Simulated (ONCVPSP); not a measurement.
# Pseudopotential generation for O: ONCV, PBEsol

Do these settings give a usable potential? It is generated, then checked for transferability, scattering, ghosts and hardness.

Method: ONCVPSP 4.0.1, PBEsol, scalar-relativistic.

### Step 1. The atom and the settings

Typed settings, in words:

| Item | Value |
| --- | --- |
| element | oxygen (O, Z = 8) |
| type | optimised norm-conserving Vanderbilt (ONCV) |
| frozen core | [He] |
| valence charge | 6 |
| reference configuration | 2s2 2p4 |
| partial waves | 2s: rc 0.70 bohr, ncon 3, nbas 6, qcut 10.1 1/bohr, 2 projectors, debl 0.9 Ha; 2p: rc 1.05 bohr, ncon 3, nbas 8, qcut 8.4 1/bohr, 2 projectors, debl 3.7 Ha; d scattering state at 0.28 Ha: rc 0.70 bohr, ncon 5, nbas 8, qcut 12.3 1/bohr, local |
| local potential | the d channel |
| core correction | Teter function, fcfact 2.25, rcfact 1.2 |

The outer shells as boxes (Hund's rule for the drawing; the calculation is spin-unpolarised):

```
[He] core
2s [↑↓]
2p [↑↓][↑ ][↑ ]
```

### Step 2. Generating the potential

File O.dat:

```
# ATOM AND REFERENCE CONFIGURATION
# atsym  z   nc   nv     iexc    psfile
  O 8.00    1    2  -116133      upf
#
#   n    l    f
    1    0    2.00
    2    0    2.00
    2    1    4.00
#
# PSEUDOPOTENTIAL AND OPTIMIZATION
# lmax
    2
#
#   l,   rc,      ep,       ncon, nbas, qcut
    0    0.70    0.00    3    6   10.10
    1    1.05    0.00    3    8    8.40
    2    0.70    0.28    5    8   12.30
#
# LOCAL POTENTIAL
# lloc, lpopt,  rc(5),   dvloc0
    2    5    0.70    0.00
#
# VANDERBILT-KLEINMAN-BYLANDER PROJECTORs
# l, nproj, debl
    0    2    0.90
    1    2    3.70
    2    0    3.80
#
# MODEL CORE CHARGE
# icmod, fcfact, rcfact
    3    2.25    1.20
#
# LOG DERIVATIVE ANALYSIS
# epsh1, epsh2, depsh
   -2.00    5.00    0.02
#
# OUTPUT GRID
# rlmax, drl
    6.00    0.01
#
# TEST CONFIGURATIONS
# ncnf
    4
# nvcnf
#   n    l    f
    2
    2    0    2.00
    2    1    3.00
#
    2
    2    0    2.00
    2    1    2.00
#
    2
    2    0    2.00
    2    1    1.00
#
    2
    2    0    2.00
    2    1    0.00
#
```

Run with:

```console
oncvpsp.x < O.dat > O.out
```

What the program wrote to O.out (without the consistency checks and plot data):

```text
ONCVPSP  (Optimized Norm-Conservinng Vanderbilt PSeudopotential)
scalar-relativistic version 4.0.1

#   n    l    f        energy (Ha)
    1    0    2.00    -1.8844056E+01
    2    0    2.00    -8.7494968E-01
    2    1    4.00    -3.2979645E-01

Reference configufation results
  iterations    23
  all-electron total energy (Ha)   -7.47488464D+01

Begin loop to  construct optimized pseudo wave functions
and semi-local pseudopoentials for all angular momenta

   Wellstate for l =  0  n =  3
     eigenvalue =   0.0251
     asymptotic potential =   0.5251
     half-point radius = 15.5122

Calculating optimized projector #   1

 for l=   0

    Fraction of norm inside rc  0.185217
    Optimizing pswf for qcut=  10.11 a_B^-1,  ecut=  51.08 Ha
    Residual kinetic energy error=  1.52D-04 Ha

    Energy error per electron        Cutoff
         Ha          eV             Ha
         0.01000     0.27211       29.74
         0.00100     0.02721       42.35
         0.00010     0.00272       54.14
         0.00001     0.00027      141.71

Calculating optimized projector #   2

 for l=   0

    Fraction of norm inside rc  0.007898
    Optimizing pswf for qcut=  10.11 a_B^-1,  ecut=  51.08 Ha
    Residual kinetic energy error=  1.50D-05 Ha

    Energy error per electron        Cutoff
         Ha          eV             Ha
         0.01000     0.27211        3.01
         0.00100     0.02721       24.64
         0.00010     0.00272       38.10
         0.00001     0.00027       77.31

   Wellstate for l =  1  n =  4
     eigenvalue =   3.3702
     asymptotic potential =   3.8702
     half-point radius =  2.5889

Calculating optimized projector #   1

 for l=   1

    Fraction of norm inside rc  0.464653
    Optimizing pswf for qcut=   8.40 a_B^-1,  ecut=  35.29 Ha
    Residual kinetic energy error=  1.03D-03 Ha

    Energy error per electron        Cutoff
         Ha          eV             Ha
         0.01000     0.27211       26.74
         0.00100     0.02721       35.52
         0.00010     0.00272      190.07
         0.00001     0.00027      343.64

Calculating optimized projector #   2

 for l=   1

    Fraction of norm inside rc  0.079523
    Optimizing pswf for qcut=   8.40 a_B^-1,  ecut=  35.29 Ha
    Residual kinetic energy error=  3.00D-03 Ha

    Energy error per electron        Cutoff
         Ha          eV             Ha
         0.01000     0.27211       30.20
         0.00100     0.02721       40.89
         0.00010     0.00272      149.13
         0.00001     0.00027      255.95

   Wellstate for l =  2  n =  3
     eigenvalue =   0.2800
     asymptotic potential =   0.7800
     half-point radius =  8.5850

Calculating optimized projector #   1

 for l=   2

    Fraction of norm inside rc  0.000090
    Optimizing pswf for qcut=  12.32 a_B^-1,  ecut=  75.89 Ha
    Residual kinetic energy error=  1.80D-07 Ha

    Energy error per electron        Cutoff
         Ha          eV             Ha
         0.01000     0.27211        0.93
         0.00100     0.02721        3.50
         0.00010     0.00272       11.47
         0.00001     0.00027       27.37

Construct Vanderbilt / Kleinmman-Bylander projectors

B matrix Hermiticity error, ll=   0
   1   2    1.6515E-05

  Orthonormal projector coefficients  2.5178E+01  9.4013E+00

B matrix Hermiticity error, ll=   1
   1   2   -1.9228E-04

  Orthonormal projector coefficients -7.2766E+00 -5.9515E+00

Model core correction analysis
  based on d2Exc/dn_idn_j

d2excae - all-electron derivatives

   -5.267672D-02   -4.559931D-02
   -4.560118D-02   -4.423572D-02

d2excps - pseudofunction derivatives with no core correction

   -5.209460D-02   -4.786188D-02
   -4.786279D-02   -4.601745D-02

rms 2nd derivative error    1.853885E-03

rmatch, rhocmatch    0.3851   10.4413

Teter function model core charge with specified parameters

d2excps - pseudofunction derivatives with core correction

   -5.170129D-02   -4.741073D-02
   -4.741160D-02   -4.553854D-02

rms 2nd derivative error    1.517208E-03

Pseudoatom total energy  -15.693334

Diagnostic tests using Vanderbilt-Kleinman-Bylander pseudopotentials
  1 or more projectors used as specified by nproj input data

   l    rcore       rmatch      e in        delta e   norm test  slope test

   0   0.7004018   0.7216675  -0.8749497  -0.0000180   1.0000204   1.0000182
   0   0.7004018   0.7216675   0.0250503   0.0002115   1.0001120   1.0001120

   1   1.0519859   1.0839265  -0.3297964  -0.0001603   0.9999590   0.9993115
   1   1.0519859   1.0839265   3.3702036  -0.0000395   1.0003071   1.0003071

   2   0.7004018   0.7216675   0.2800000   0.0000848   1.0000019   1.0000019

 Testing for bound ghosts
   n   l    E NL Schr. Eq   E Basis Diag.   E Cutoff

   1   0       -0.874968       -0.689894    253.20

   2   1       -0.329957       -0.296327    272.39

 Testing for highly-localized positive-energy ghosts
       l    <radius>/rc     E Basis Diag.   E Cutoff

       0        0.921627       16.322035    253.20  WARNING - GHOST(+)

Test configuration 0

   n   l     f        eae           eps        diff
   1   0  2.0000  -18.84405558
   2   0  2.0000   -0.87494968   -0.87496771   -1.80D-05
   2   1  4.0000   -0.32979645   -0.32995677   -1.60D-04

    Total energies and differences
      AE_ref= -7.47488464D+01  AE_tst= -7.47488464D+01  dif=  0.00D+00
      PS_ref= -1.56933338D+01  PS_tst= -1.56933338D+01  dif= -1.78D-14
      PSP excitation error=  1.78D-14

Test configuration 1

   n   l     f        eae           eps        diff
   1   0  2.0000  -19.53636641
   2   0  2.0000   -1.45099116   -1.45110684   -1.16D-04
   2   1  3.0000   -0.89529505   -0.89441372    8.81D-04

    Total energies and differences
      AE_ref= -7.47488464D+01  AE_tst= -7.41476423D+01  dif=  6.01D-01
      PS_ref= -1.56933338D+01  PS_tst= -1.50922842D+01  dif=  6.01D-01
      PSP excitation error=  1.55D-04

Test configuration 2

   n   l     f        eae           eps        diff
   1   0  2.0000  -20.42356599
   2   0  2.0000   -2.13629191   -2.13484481    1.45D-03
   2   1  2.0000   -1.58428943   -1.57876752    5.52D-03

    Total energies and differences
      AE_ref= -7.47488464D+01  AE_tst= -7.29173588D+01  dif=  1.83D+00
      PS_ref= -1.56933338D+01  PS_tst= -1.38647172D+01  dif=  1.83D+00
      PSP excitation error=  2.87D-03

Test configuration 3

   n   l     f        eae           eps        diff
   1   0  2.0000  -21.48996181
   2   0  2.0000   -2.91170515   -2.90445110    7.25D-03
   2   1  1.0000   -2.37983204   -2.36186304    1.80D-02

    Total energies and differences
      AE_ref= -7.47488464D+01  AE_tst= -7.09436692D+01  dif=  3.81D+00
      PS_ref= -1.56933338D+01  PS_tst= -1.19018188D+01  dif=  3.79D+00
      PSP excitation error=  1.37D-02

Test configuration 4

   n   l     f        eae           eps        diff
   1   0  2.0000  -22.72444257
   2   0  2.0000   -3.76251126   -3.73980854    2.27D-02

    Total energies and differences
      AE_ref= -7.47488464D+01  AE_tst= -6.81270259D+01  dif=  6.62D+00
      PS_ref= -1.56933338D+01  PS_tst= -9.11544966D+00  dif=  6.58D+00
      PSP excitation error=  4.39D-02
```

It took 3.4 s on 1 thread of Intel Xeon Platinum 8375C at 2.90GHz, shared host.

Partial waves on a coarse radial grid (AE all-electron, PS pseudo):

```tsv
r (bohr)	2s AE	2s PS
0.053	-0.3432	0.0381
0.105	-0.4205	0.0798
0.158	-0.3541	0.1303
0.210	-0.2164	0.1897
0.262	-0.0486	0.2597
0.315	0.1281	0.3408
0.368	0.2956	0.4294
0.420	0.4437	0.5201
0.473	0.5746	0.6120
0.525	0.6821	0.6974
0.578	0.7710	0.7754
0.630	0.8390	0.8397
0.683	0.8906	0.8906
0.735	0.9259	0.9259
0.788	0.9484	0.9484
0.840	0.9591	0.9590
0.893	0.9602	0.9602
0.945	0.9533	0.9533
0.998	0.9398	0.9398
1.050	0.9213	0.9212
1.102	0.8986	0.8986
1.155	0.8724	0.8724
1.208	0.8437	0.8437
1.260	0.8138	0.8138
1.313	0.7822	0.7822
1.365	0.7505	0.7505
```

Densities times 4π (e/bohr³); a dash where the program caps the true core:

```tsv
r (bohr)	pseudo valence	true core	model core
0.053	1.313	–	22.53
0.158	3.548	–	16.16
0.262	6.873	58.33	8.213
0.368	9.97	13.45	2.728
0.473	11.59	2.914	0.5346
0.578	11.41	0.6469	0.04322
0.683	9.937	0.1467	8.366e-05
0.788	7.942	0.03368	0.0004568
0.893	6.012	0.007814	1.915e-05
0.998	4.498	0.001835	2.16e-05
1.102	3.407	0.0004426	4.524e-06
1.208	2.554	0.0001043	1.623e-06
1.313	1.912	2.518e-05	1.09e-06
```

### Step 3. Transferability, from the output's test configurations

Excitation and ionisation energies from 2s2 2p4, with the error of the potential.

```csv
valence configuration,charge,ΔE all-electron (eV),error AE − PS (meV)
2s2 2p3,+1,16.360,+4.2
2s2 2p2,+2,49.837,+78
2s2 2p1,+3,103.545,+373
2s2 2p0,+4,180.188,+1195
```

### Step 4. Does it scatter like the atom?

Taken from the files of the generation run. The phase is arctan(r·R′/R) of the radial function R, unwrapped, with energies in Ha. A pole is an energy at which the radial function vanishes at the test radius. The pseudo phase is shifted by a multiple of π to meet the all-electron one at the reference energy. Levels narrower than the energy grid can be missing from the poles. The last column is the largest difference on the grid between −0.5 and +0.5 Ha.

| channel | radius (bohr) | reference (Ha) | poles AE | poles PS | window around the reference with phases within 0.05 rad (Ha) | largest difference near zero (rad) |
| --- | --- | --- | --- | --- | --- | --- |
| s | 0.71 | -0.87 | none | none | the whole range | 0.000 |
| p | 1.06 | -0.33 | 2.20 | 2.20 | the whole range | 0.000 |
| d | 0.71 | 0.28 | none | none | the whole range | 0.000 |

Phases (rad) along the scan:

```tsv
E (Ha)	p AE	p PS	s AE	s PS
-1.98	0.341	0.340	-0.125	-0.125
-1.62	0.073	0.072	-0.231	-0.231
-1.26	-0.243	-0.244	-0.334	-0.334
-0.90	-0.556	-0.557	-0.434	-0.434
-0.54	-0.819	-0.819	-0.528	-0.528
-0.18	-1.018	-1.018	-0.616	-0.616
0.18	-1.165	-1.165	-0.697	-0.697
0.54	-1.277	-1.277	-0.771	-0.771
0.90	-1.363	-1.363	-0.839	-0.839
1.26	-1.433	-1.433	-0.900	-0.900
1.62	-1.492	-1.492	-0.955	-0.955
1.98	-1.543	-1.543	-1.005	-1.005
2.34	-1.588	-1.589	-1.050	-1.050
2.70	-1.631	-1.631	-1.090	-1.091
3.06	-1.673	-1.673	-1.127	-1.128
3.42	-1.714	-1.714	-1.161	-1.162
3.78	-1.758	-1.758	-1.192	-1.193
4.14	-1.804	-1.804	-1.220	-1.221
4.50	-1.857	-1.857	-1.246	-1.247
4.86	-1.917	-1.919	-1.270	-1.272
```

### Step 5. Convergence and ghost test

From the same output: the cutoffs (Ha) at which the residual kinetic energy of the hardest occupied pseudo-wave falls to 1 and 0.1 mHa per electron are 42 Ha and 190 Ha.

The program's own ghost test: no bound ghost flagged; GHOST(+) flagged for s at 444.1 eV.

Cutoff (Ha) at which the first wave of each channel reaches a given error (Ha per electron):

```tsv
error	s	p	d
1.0e-02	29.7	26.7	0.9
3.2e-03	36.2	31.0	1.7
1.0e-03	42.4	35.5	3.5
3.2e-04	47.5	84.2	6.5
1.0e-04	54.1	190.1	11.5
3.2e-05	85.9	254.0	18.3
1.0e-05	141.7	343.6	27.4
```

### Step 6. What came out

| quantity | value |
| --- | --- |
| cutoffs for 1 and 0.1 mHa per electron, occupied waves | 42 Ha and 190 Ha |
| bound ghosts | none found |
| GHOST(+) flags | s at 444 eV |
| largest test error (AE − PS) | +1195 meV, for 2s2 2p0 |
| largest phase difference near zero energy, channels read | 0.000 rad |
| rms error of d²Exc/dn², without and with the model core | 1.85 and 1.52 mHa |

What this shows: The worst unpolarised test, 2s2 2p0, is off by 1195 meV on 180.2 eV; by total energies transferability rates as poor. That test lies far up in energy; among those under 40 eV, nearer to bonding, the largest error is 4.2 meV. By its cutoff, 42 Ha for the looser tolerance, it is hard. The tighter tolerance needs 190 Ha, and converged work needs a cutoff nearer that. At the looser tolerance the 2s wave is the slowest; 2p needs 36 Ha. The program's ghost test flags no bound state. Near zero energy the phases of the channels with partial waves agree within 0.001 rad. The program also flags highly localised states, GHOST(+) (s). All of this concerns the isolated atom, not yet a solid.
